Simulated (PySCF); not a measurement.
# doublet LiBr+: levels of theory compared

Aim: a comparison of 6 runs (UHF/STO-3G, UHF/3-21G, UB3LYP/6-31G*, U-wB97M-V/aug-cc-pVTZ, UB2PLYP/aug-cc-pVTZ, USCS-MP2/aug-cc-pVTZ) of doublet LiBr+. The job is set up through a Python script.

The results are computed with PySCF 2.14.0.

2 further runs of the same task are left out: 2 set aside as unsound or not needed.

## Step 1: The structure to begin with

LiBr+: 2 atoms, total charge +1, spin state doublet. As SMILES of the parent species, `[Li][Br]`. Geometry: relaxed at PBE0-D4/def2-TZVP. That shape belongs to the parent species and isn't relaxed for this state.

Bond lengths: Li1–Br2 2.172 Å.

## Step 2: A single-point energy at UHF/STO-3G (run 1)

The input, calc.py:

```python
from pyscf import gto, scf

mol = gto.M(
    atom='''
Li      -0.910300       0.277700      -0.476100
Br       0.939700      -0.337900       0.480100
''',
    charge=1,
    spin=1,
    verbose=3,
    basis='sto-3g',
    max_memory=1860,
)

myscf = scf.UHF(mol)
myscf.conv_tol = 1e-10
myscf.kernel()
if not myscf.converged:
    myscf = myscf.newton().run(myscf.mo_coeff, myscf.mo_occ)

e_final = myscf.e_tot
print('E = %.10f Eh' % e_final)
```

On the command line:

```bash
$ OMP_NUM_THREADS=1 python calc.py
```

The program printed:

```text
converged SCF energy = -2551.84272979676  <S^2> = 0.75127172  2S+1 = 2.0012713
E = -2551.8427297968 Eh
```

It took 0.52 s on 1 thread of Arm Neoverse V2, shared host; peak memory 0.1 GiB.

## Step 3: The energy at UHF/3-21G (run 2)

The input, job.py:

```python
from pyscf import gto

system = gto.M(
    atom='''
Li    -1.720218     0.524777    -0.899699
Br     1.775776    -0.638538     0.907258
''',
    charge=1,
    basis='3-21g',
    spin=1,
    unit='bohr',
    max_memory=1860,
    verbose=4,
)

mf = system.UHF()
mf.conv_tol = 1e-10
mf.kernel()
if not mf.converged:
    mf = mf.newton().run(mf.mo_coeff, mf.mo_occ)

etot = mf.e_tot
print('E = %.10f Eh' % etot)
```

On the command line:

```bash
$ OMP_NUM_THREADS=1 python job.py
```

The program printed:

```text
PySCF version 2.14.0

[INPUT] num. atoms = 2
[INPUT] num. electrons = 37
[INPUT] charge = 1
[INPUT] spin (= nelec alpha-beta = 2S) = 1
[INPUT] symmetry False subgroup None
[INPUT] Mole.unit = bohr
[INPUT] Symbol           X                Y                Z      unit          X                Y                Z       unit  Magmom
[INPUT]  1 Li    -0.910300163414   0.277700029215  -0.476100207488 AA   -1.720218000000   0.524777000000  -0.899699000000 Bohr   0.0
[INPUT]  2 Br     0.939700190899  -0.337899757906   0.480100258025 AA    1.775776000000  -0.638538000000   0.907258000000 Bohr   0.0

nuclear repulsion = 25.5866537291309
number of shells = 15
number of NR pGTOs = 69
number of NR cGTOs = 31
basis = 3-21g
ecp = {}

[... 19 lines left out ...]
WARN: beta  nocc = 18  HOMO -0.443814165625073 >= LUMO -0.443814165625055
[... 38 lines left out ...]
converged SCF energy = -2567.22861003445  <S^2> = 0.75072303  2S+1 = 2.0007229
E = -2567.2286100345 Eh
```

Run time: 0.62 s. Hardware: 1 thread of Arm Neoverse V2, shared host; peak memory 0.12 GiB.

## Step 4: A single-point energy at UB3LYP/6-31G(d) (spherical functions) (run 3)

The input, input.py:

```python
from pyscf import gto, dft

mol = gto.Mole()
mol.atom = '''
Li    -0.910300     0.277700    -0.476100
Br     0.939700    -0.337900     0.480100
'''
mol.basis = '6-31g*'
mol.max_memory = 1860
mol.charge = 1
mol.verbose = 3
mol.spin = 1
mol.build()

mf = dft.UKS(mol, xc='b3lyp')
mf.grids.level = 5
mf.conv_tol = 1e-10
mf.kernel()
if not mf.converged:
    mf = mf.newton().run(mf.mo_coeff, mf.mo_occ)

etot = mf.e_tot
print('E = %.10f Eh' % etot)
```

On the command line:

```bash
$ OMP_NUM_THREADS=1 python input.py
```

The program printed:

```text
WARN: HOMO -0.350489867525248 >= LUMO -0.350489867525241

converged SCF energy = -2581.12743437997  <S^2> = 0.75156267  2S+1 = 2.0015621
E = -2581.1274343800 Eh
```

Run time: 4.2 s. Hardware: 1 thread of Arm Neoverse V2, shared host; peak memory 0.26 GiB.

Runs 4 to 5 aren't shown in full; the table further down has their settings and results.

## Step 5: The energy at USCS-MP2/aug-cc-pVTZ (run 6)

The input, job.py:

```python
from pyscf import gto, scf, mp

mol = gto.Mole()
mol.atom = [
    ('Li', (-0.910300, 0.277700, -0.476100)),
    ('Br', (0.939700, -0.337900, 0.480100)),
]
mol.basis = 'aug-cc-pvtz'
mol.charge = 1
mol.spin = 1
mol.max_memory = 1860
mol.verbose = 3
mol.build()

mf = scf.UHF(mol)
mf.conv_tol = 1e-10
mf.kernel()
if not mf.converged:
    mf = mf.newton().run(mf.mo_coeff, mf.mo_occ)

pt = mp.MP2(mf, frozen=9).run()
e_tot = mf.e_tot + 1.2 * pt.e_corr_os + pt.e_corr_ss / 3
print('Final energy', e_tot)
```

On the command line:

```bash
$ OMP_NUM_THREADS=1 python job.py
```

The program printed:

```text
converged SCF energy = -2579.69277679372  <S^2> = 0.75937561  2S+1 = 2.0093537
E(UMP2) = -2579.9095748923  E_corr = -0.216798098578634
E(SCS-UMP2) = -2579.90205106404  E_corr = -0.209274270320205
Final energy -2579.9020510640435
```

It took 4.8 s on 1 thread of Arm Neoverse V2, shared host; peak memory 0.28 GiB.

## Step 6: Overview of the runs

```csv
run,level,integration grid,nlc grid,energy (Eh),HOMO energy (eV),LUMO energy (eV),⟨S²⟩,wall time
1,UHF/STO-3G,–,–,-2551.842730,-16.48,-5.90,0.751,0.52 s
2,UHF/3-21G,–,–,-2567.228610,-17.60,-7.50,0.751,0.62 s
3,UB3LYP/6-31G* (spherical functions),5,–,-2581.127434,-14.64,-12.63,0.752,4.2 s
4,U-wB97M-V/aug-cc-pVTZ,5,1,-2581.304824,-17.22,-9.80,0.752,45 s
5,UB2PLYP/aug-cc-pVTZ,5,–,-2581.050354,-16.06,-10.43,0.755,14 s
6,USCS-MP2/aug-cc-pVTZ,–,–,-2579.902051,-17.96,-7.34,0.759,4.8 s
```

## Step 7: Results

| quantity | value |
| --- | --- |
| run 6: total energy | -2579.90205 Eh |
| run 6: HOMO energy (Hartree–Fock orbitals) (highest over α and β) | -17.96 eV |
| run 6: LUMO energy (Hartree–Fock orbitals) (lowest over α and β) | -7.34 eV |
| run 6: correlation energy (9 core orbitals frozen) | -209.3 mEh |
| run 6: ⟨S²⟩ of the reference determinant | 0.759 |

In words: Totals of different functionals can't be ranked against each other. In run 1 the basis is minimal, so the values are rough. All runs together took 70 s, the longest 45 s.
